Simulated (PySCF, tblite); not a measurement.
# C₆H₁₁BF₂Se: geometry, infrared bands and NMR shifts

Aim: predict the infrared bands and NMR shifts of C₆H₁₁BF₂Se (`C[C@@H]1CC[C@H](B(F)F)C[Se]1`).

Programs: tblite 0.8.0 and PySCF 2.14.0, with density-fitted response routines of our own. Each step states its level of theory. These are calculated values for one molecule in the gas phase, unless marked as measured. Atoms count from 0, in the outputs and in this text.

## 1. Starting geometry

21 atoms, charge 0, multiplicity 1; geometry from: force field or distance geometry start.

Bonds of the start (Å): C0–C1 1.53, C1–C2 1.52, C2–C3 1.55, C3–C4 1.55, C4–B5 1.61, B5–F6 1.45, B5–F7 1.43, C4–C8 1.53, C8–Se9 1.95, Se9–C1 1.97, C0–H10 1.12, C0–H11 1.10, C0–H12 1.11, C1–H13 1.12, C2–H14 1.10, C2–H15 1.12, C3–H16 1.11, C3–H17 1.10, C4–H18 1.11, C8–H19 1.11, C8–H20 1.12.

## 2. Optimising the geometry with GFN2-xTB

Job settings and geometry (Å):

```
{"job": {"kind": "relax", "xc": "GFN2-xTB", "basis": "xTB"}, "charge": 0, "multiplicity": 1}
C      2.376200     0.562100    -0.125000
C      1.625800    -0.662000     0.400900
C      0.665300    -1.285300    -0.604700
C     -0.537500    -0.374200    -0.971700
C     -1.443400    -0.097500     0.256200
B     -2.767900     0.675700    -0.230400
F     -2.660200     1.977600    -0.858700
F     -4.055900     0.080500    -0.027300
C     -0.708800     0.728000     1.316200
Se     0.744300    -0.285100     2.120300
H      1.672700     1.408900    -0.307200
H      2.883700     0.313500    -1.072000
H      3.124500     0.893400     0.624400
H      2.406900    -1.436500     0.627600
H      1.208300    -1.512100    -1.539100
H      0.272400    -2.244200    -0.192200
H     -1.128500    -0.909100    -1.738400
H     -0.181800     0.561100    -1.420900
H     -1.768200    -1.056200     0.704700
H     -0.318600     1.681200     0.894300
H     -1.418000     0.997100     2.142400
```

On the command line:

```sh
OMP_NUM_THREADS=1 python probes_run.py task.json out
```

This one command runs all jobs of the session in turn.

Log:

```text
step      E/eV     max force
  0    -881.88974    3.632
  1    -882.31869    2.406
  2    -882.47010    2.617
  3    -882.53689    0.672
  4    -882.55798    0.391
  5    -882.56909    0.188
  6    -882.57109    0.122
  7    -882.57317    0.085
  8    -882.57384    0.088
  9    -882.57464    0.067
 10    -882.57509    0.057
 11    -882.57543    0.040
 12    -882.57567    0.043
 13    -882.57589    0.033
 14    -882.57611    0.043
 15    -882.57632    0.043
 16    -882.57653    0.046
 17    -882.57677    0.050
 18    -882.57700    0.036
 19    -882.57720    0.032
 20    -882.57736    0.029
 21    -882.57750    0.031
 22    -882.57763    0.031
 23    -882.57776    0.027
 24    -882.57786    0.029
 25    -882.57795    0.027
 26    -882.57803    0.024
 27    -882.57810    0.018
 28    -882.57817    0.021
 29    -882.57822    0.022
 30    -882.57828    0.024
 31    -882.57835    0.024
 32    -882.57843    0.024
 33    -882.57850    0.020
 34    -882.57855    0.015
 35    -882.57861    0.016
 36    -882.57865    0.015
 37    -882.57869    0.012
 38    -882.57871    0.010
 39    -882.57874    0.011
 40    -882.57877    0.014
 41    -882.57879    0.013
 42    -882.57880    0.006
```

Along the way: (not every step is listed)

```
step  energy from step 0 (eV)  largest force (eV/Å)
   0                   0.0000                3.6321
   1                  -0.4289                2.4063
   2                  -0.5804                2.6170
   3                  -0.6472                0.6716
   4                  -0.6682                0.3906
   5                  -0.6793                0.1881
   6                  -0.6814                0.1218
   7                  -0.6834                0.0853
   8                  -0.6841                0.0876
  10                  -0.6854                0.0568
  12                  -0.6859                0.0426
  14                  -0.6864                0.0425
  16                  -0.6868                0.0458
  18                  -0.6873                0.0364
  20                  -0.6876                0.0287
  22                  -0.6879                0.0307
  24                  -0.6881                0.0287
  26                  -0.6883                0.0237
  28                  -0.6884                0.0214
  30                  -0.6885                0.0239
  32                  -0.6887                0.0241
  34                  -0.6888                0.0153
  36                  -0.6889                0.0145
  37                  -0.6890                0.0120
  38                  -0.6890                0.0105
  39                  -0.6890                0.0110
  40                  -0.6890                0.0142
  41                  -0.6891                0.0128
  42                  -0.6891                0.0058
```

Distances of close pairs at the start and the end, largest changes first:

| bond | before (Å) | after (Å) | change (Å) |
| --- | --- | --- | --- |
| B5–F6 | 1.450 | 1.318 | -0.132 |
| B5–F7 | 1.433 | 1.316 | -0.117 |
| C8–H20 | 1.122 | 1.091 | -0.030 |
| C0–H10 | 1.116 | 1.087 | -0.029 |
| C1–H13 | 1.123 | 1.095 | -0.028 |
| C2–C3 | 1.553 | 1.528 | -0.025 |
| C1–Se9 | 1.969 | 1.992 | +0.023 |
| C2–H15 | 1.115 | 1.093 | -0.022 |

The end geometry stands in the next job.

## 3. Infrared spectrum with GFN2-xTB

Job settings and geometry (Å):

```
{"job": {"kind": "ir", "xc": "GFN2-xTB", "basis": "xTB"}, "charge": 0, "multiplicity": 1}
C      2.372230     0.564660    -0.150880
C      1.657073    -0.663990     0.383764
C      0.656417    -1.278634    -0.587790
C     -0.524342    -0.381002    -0.956625
C     -1.462056    -0.105736     0.235865
B     -2.758462     0.684590    -0.233324
F     -2.695184     1.870917    -0.803624
F     -3.984642     0.232723    -0.079100
C     -0.751254     0.713631     1.317806
Se     0.750224    -0.273165     2.113473
H      1.680528     1.381462    -0.340428
H      2.878809     0.321330    -1.083854
H      3.114168     0.908027     0.566922
H      2.399855    -1.423846     0.649526
H      1.193037    -1.538938    -1.504704
H      0.271535    -2.206106    -0.155353
H     -1.096598    -0.877866    -1.743363
H     -0.167229     0.567288    -1.361019
H     -1.749260    -1.069103     0.672054
H     -0.369320     1.652381     0.913490
H     -1.424451     0.938319     2.146694
```

Log:

```text
mode    cm-1     km/mol
  1     -14.2      0.09
  2      64.4      0.96
  3      96.3      2.61
  4     130.3      2.22
  5     179.2      0.25
  6     205.6      1.19
  7     226.2      2.36
  8     245.1      0.84
  9     275.0      1.24
 10     306.9      2.29
 11     357.6      1.57
 12     443.0      4.52
 13     478.6      8.09
 14     502.1      9.68
 15     537.7     53.19
 16     581.5     16.79
 17     627.3     23.38
 18     779.1      1.15
 19     809.0      7.21
 20     849.6      1.64
 21     906.0      4.52
 22     929.3      9.39
 23     988.8      5.59
 24    1003.2     12.80
 25    1030.0      1.96
 26    1063.9      1.90
 27    1076.2      9.84
 28    1130.4     14.70
 29    1151.0      4.30
 30    1170.8     35.36
 31    1187.6     16.18
 32    1209.0      2.81
 33    1230.4     60.04
 34    1247.5    103.66
 35    1265.4    367.95
 36    1292.9     18.56
 37    1303.0    353.18
 38    1305.2      5.49
 39    1346.6     22.53
 40    1350.3      4.48
 41    1408.0      7.58
 42    1433.5      1.57
 43    1470.6      2.53
 44    1483.3      2.16
 45    1490.0      5.19
 46    1501.0      2.08
 47    2919.1     25.12
 48    2937.6     11.46
 49    2950.9     43.31
 50    2960.4     18.08
 51    2966.6     13.23
 52    2973.3     12.60
 53    2976.1     66.04
 54    2996.5     33.50
 55    3013.2     45.21
 56    3033.5     23.13
 57    3042.0     15.65
```

Which atoms move in the most intense modes:

```
cm⁻¹  km/mol                                  atoms
 538    53.2              B5 50 %, C1 14 %, C8 10 %
1230    60.0            H19 20 %, H18 18 %, B5 17 %
1248   103.7  H14 21 %, H16 14 %, B5 13 %, H13 12 %
1265   367.9              B5 52 %, F6 15 %, C4 10 %
1303   353.2             B5 45 %, H18 18 %, F7 10 %
2951    43.3                     H14 79 %, H15 11 %
2976    66.0                     H16 49 %, H15 25 %
3013    45.2                               H11 91 %
```

## 4. Nuclear shieldings: PBE0/pcSseg-1

Settings changed since step 3:

```diff
@@ -1,2 +1,2 @@
-{"job": {"kind": "ir", "xc": "GFN2-xTB", "basis": "xTB"}, "charge": 0, "multiplicity": 1}
+{"job": {"kind": "nmr", "xc": "PBE0", "basis": "pcSseg-1"}, "charge": 0, "multiplicity": 1}
 C      2.372230     0.564660    -0.150880
```

Method: GIAO PBE0/pcSseg-1 NMR shielding, non-relativistic, gas phase.

Log:

```text
coarse grid: 81384 points
cycle   1  E = -2860.3012547796  dE =  1.259e-01  |g| = 9.291e-01  |ddm| = 4.222e+00
cycle   2  E = -2860.2587583400  dE =  4.250e-02  |g| = 9.678e-01  |ddm| = 9.205e-01
cycle   3  E = -2860.3897971255  dE = -1.310e-01  |g| = 1.711e-01  |ddm| = 5.922e-01
cycle   4  E = -2860.3940819676  dE = -4.285e-03  |g| = 3.921e-02  |ddm| = 1.312e-01
cycle   5  E = -2860.3943490262  dE = -2.671e-04  |g| = 1.191e-02  |ddm| = 3.624e-02
cycle   6  E = -2860.3943817727  dE = -3.275e-05  |g| = 2.459e-03  |ddm| = 1.208e-02
cycle   7  E = -2860.3943829788  dE = -1.206e-06  |g| = 9.611e-04  |ddm| = 3.235e-03
final grid: 173832 points
cycle   8  E = -2860.3945670555  dE = -7.621e-08  |g| = 1.425e-03  |ddm| = 4.803e-03
cycle   9  E = -2860.3945664093  dE =  6.463e-07  |g| = 2.119e-03  |ddm| = 3.451e-03
cycle  10  E = -2860.3945675894  dE = -1.180e-06  |g| = 1.380e-04  |ddm| = 2.067e-03
cycle  11  E = -2860.3945675938  dE = -4.370e-09  |g| = 1.715e-05  |ddm| = 1.190e-04
cycle  12  E = -2860.3945675938  dE = -4.457e-11  |g| = 8.560e-06  |ddm| = 2.283e-05
converged SCF energy = -2860.3945675938

GIAO shielding tensors (ppm)
atom      isotropic    diamagn.    paramagn.     s11        s22        s33       span
  0 C      164.360     246.653     -82.292    135.998    169.563    187.521     51.523
  1 C      145.332     246.075    -100.743    134.518    144.578    156.901     22.383
  2 C      149.463     245.695     -96.232    134.176    149.708    164.505     30.328
  3 C      163.215     247.592     -84.377    152.846    164.070    172.730     19.884
  4 C      155.628     253.717     -98.090    138.762    153.208    174.913     36.151
  5 B       73.947     193.502    -119.555     48.934     81.479     91.427     42.492
  6 F      254.126     468.920    -214.794     77.743    301.418    383.217    305.474
  7 F      242.635     464.009    -221.374     76.635    295.116    356.154    279.519
  8 C      159.436     246.857     -87.421    146.971    156.055    175.282     28.311
  9 Se    1464.473    2997.350   -1532.878   1081.624   1616.047   1695.746    614.122
 10 H       29.620      30.138      -0.518     25.385     30.203     33.271      7.886
 11 H       30.518      29.063       1.455     25.554     27.324     38.676     13.122
 12 H       29.919      28.926       0.993     24.952     28.051     36.755     11.803
 13 H       28.849      31.041      -2.192     24.635     25.993     35.917     11.282
 14 H       29.805      30.474      -0.668     24.892     27.867     36.657     11.765
 15 H       29.502      30.664      -1.161     26.316     27.294     34.897      8.581
 16 H       30.244      31.186      -0.942     24.055     29.216     37.460     13.405
 17 H       29.988      32.027      -2.039     26.296     29.804     33.863      7.567
 18 H       30.126      32.147      -2.021     26.653     29.093     34.631      7.978
 19 H       28.590      30.451      -1.862     23.116     28.314     34.339     11.224
 20 H       29.638      29.803      -0.164     22.999     28.697     37.218     14.219
```

Wall time 2 min (1 thread of Arm Neoverse N1, shared host); peak memory 1.1 GiB.

Shifts follow as δ = σ(reference) − σ, with reference shieldings (ppm) from runs at the same level and on the same kind of geometry: 1H TMS 31.72, 13C TMS 186.9, 19F CFCl3 170.9, 11B BF3·OEt2 100.1, 77Se Me2Se 1758. The references are single molecules in the gas phase, so shifts against H2O, NH3, PH3, H3PO4 or CFCl3 are not on the usual liquid scales and can be off by tens of ppm. Atoms listed in one row are averaged.

| atoms | environment | σ (ppm) | δ (ppm) |
| --- | --- | --- | --- |
| C1 | sp3 CH bonded to Se | 145.3 | 41.6 |
| C2 | sp3 CH2 in a ring | 149.5 | 37.5 |
| C4 | sp3 CH bonded to B | 155.6 | 31.3 |
| C8 | sp3 CH2 bonded to Se | 159.4 | 27.5 |
| C3 | sp3 CH2 in a ring | 163.2 | 23.7 |
| C0 | methyl carbon | 164.4 | 22.6 |
| H19 | hydrogen on an sp3 CH2 bonded to Se | 28.59 | 3.13 |
| H13 | hydrogen on an sp3 CH bonded to Se | 28.85 | 2.87 |
| H15 | hydrogen on an sp3 CH2 in a ring | 29.50 | 2.21 |
| H20 | hydrogen on an sp3 CH2 bonded to Se | 29.64 | 2.08 |
| H14 | hydrogen on an sp3 CH2 in a ring | 29.81 | 1.91 |
| H17 | hydrogen on an sp3 CH2 in a ring | 29.99 | 1.73 |
| H10, H11, H12 | hydrogen on a methyl carbon | 30.02 | 1.70 |
| H18 | hydrogen on an sp3 CH bonded to B | 30.13 | 1.59 |
| H16 | hydrogen on an sp3 CH2 in a ring | 30.24 | 1.47 |
| B5 | boron bonded to C, 2 F | 73.9 | 26.1 |
| F6, F7 | fluorine bonded to B | 248.4 | -77.4 |
| Se9 | selenium bonded to 2 C, in a 6-membered ring | 1464 | 294 |

Charges from the same density, by scheme (e):

| atoms | Mulliken | IAO | Hirshfeld | ESP fit |
| --- | --- | --- | --- | --- |
| C0 | -0.18 | -0.42 | -0.13 | -0.60 |
| C1 | -0.40 | -0.19 | -0.03 | 0.20 |
| C2 | -0.13 | -0.26 | -0.07 | -0.49 |
| C3 | -0.22 | -0.25 | -0.07 | 0.18 |
| C4 | -0.44 | -0.29 | -0.11 | -0.12 |
| B5 | 0.80 | 0.74 | 0.32 | 0.58 |
| F6, F7 | -0.29 | -0.31 | -0.14 | -0.27 |
| C8 | -0.27 | -0.36 | -0.09 | -0.45 |
| Se9 | -0.05 | 0.08 | 0.03 | -0.19 |

Mayer bond orders: C0–C1 0.99, C1–C2 1.00, C2–C3 1.04, C3–C4 1.01, C4–B5 0.92, B5–F6 1.11, B5–F7 1.14, C4–C8 0.99, C8–Se9 1.02, Se9–C1 1.01.

Ring of atoms C1, C2, C3, C4, C8, Se9: NICS(0) -2.8, NICS(1) -1.7, NICS(1)zz 4.9 ppm (means of both faces).

## 5. Results

| quantity | value |
| --- | --- |
| strongest single infrared mode (GFN2-xTB) | 1265 cm⁻¹, 368 km/mol |
| zero-point energy (GFN2-xTB) | 103.6 kcal/mol |
| 13C shifts against TMS (PBE0/pcSseg-1) | 41.6, 37.5, 31.3, 27.5, 23.7, 22.6 ppm |
| 1H shifts against TMS (PBE0/pcSseg-1, means over atoms taken as alike) | 3.13, 2.87, 2.21, 2.08, 1.91, 1.73, 1.70, 1.59, 1.47 ppm |
| 11B shifts against BF3·OEt2 (PBE0/pcSseg-1) | 26.1 ppm |
| 19F shifts against CFCl3 (PBE0/pcSseg-1, means over atoms taken as alike) | -77.4 ppm |
| 77Se shifts against Me2Se (PBE0/pcSseg-1) | 294 ppm |

**Reading.** Over 42 steps the energy fell by 0.689 eV; of the close pairs, B5–F6 changed most, 1.450 to 1.318 Å. The lowest mode is slightly imaginary (14i cm⁻¹), a soft motion within the noise of the Hessian, so the minimum is not strictly shown. The strongest single mode, at 1265 cm⁻¹, moves mainly B5. GFN2-xTB is a fitted tight-binding method: band positions and strengths are rough. Its intensities can rank the bands wrongly. At PBE0/pcSseg-1: The largest span, 614 ppm, is at Se9, where the paramagnetic term is -1533 ppm. Spin-orbit coupling is left out, which matters for shieldings and couplings at and beside the heavy atoms.
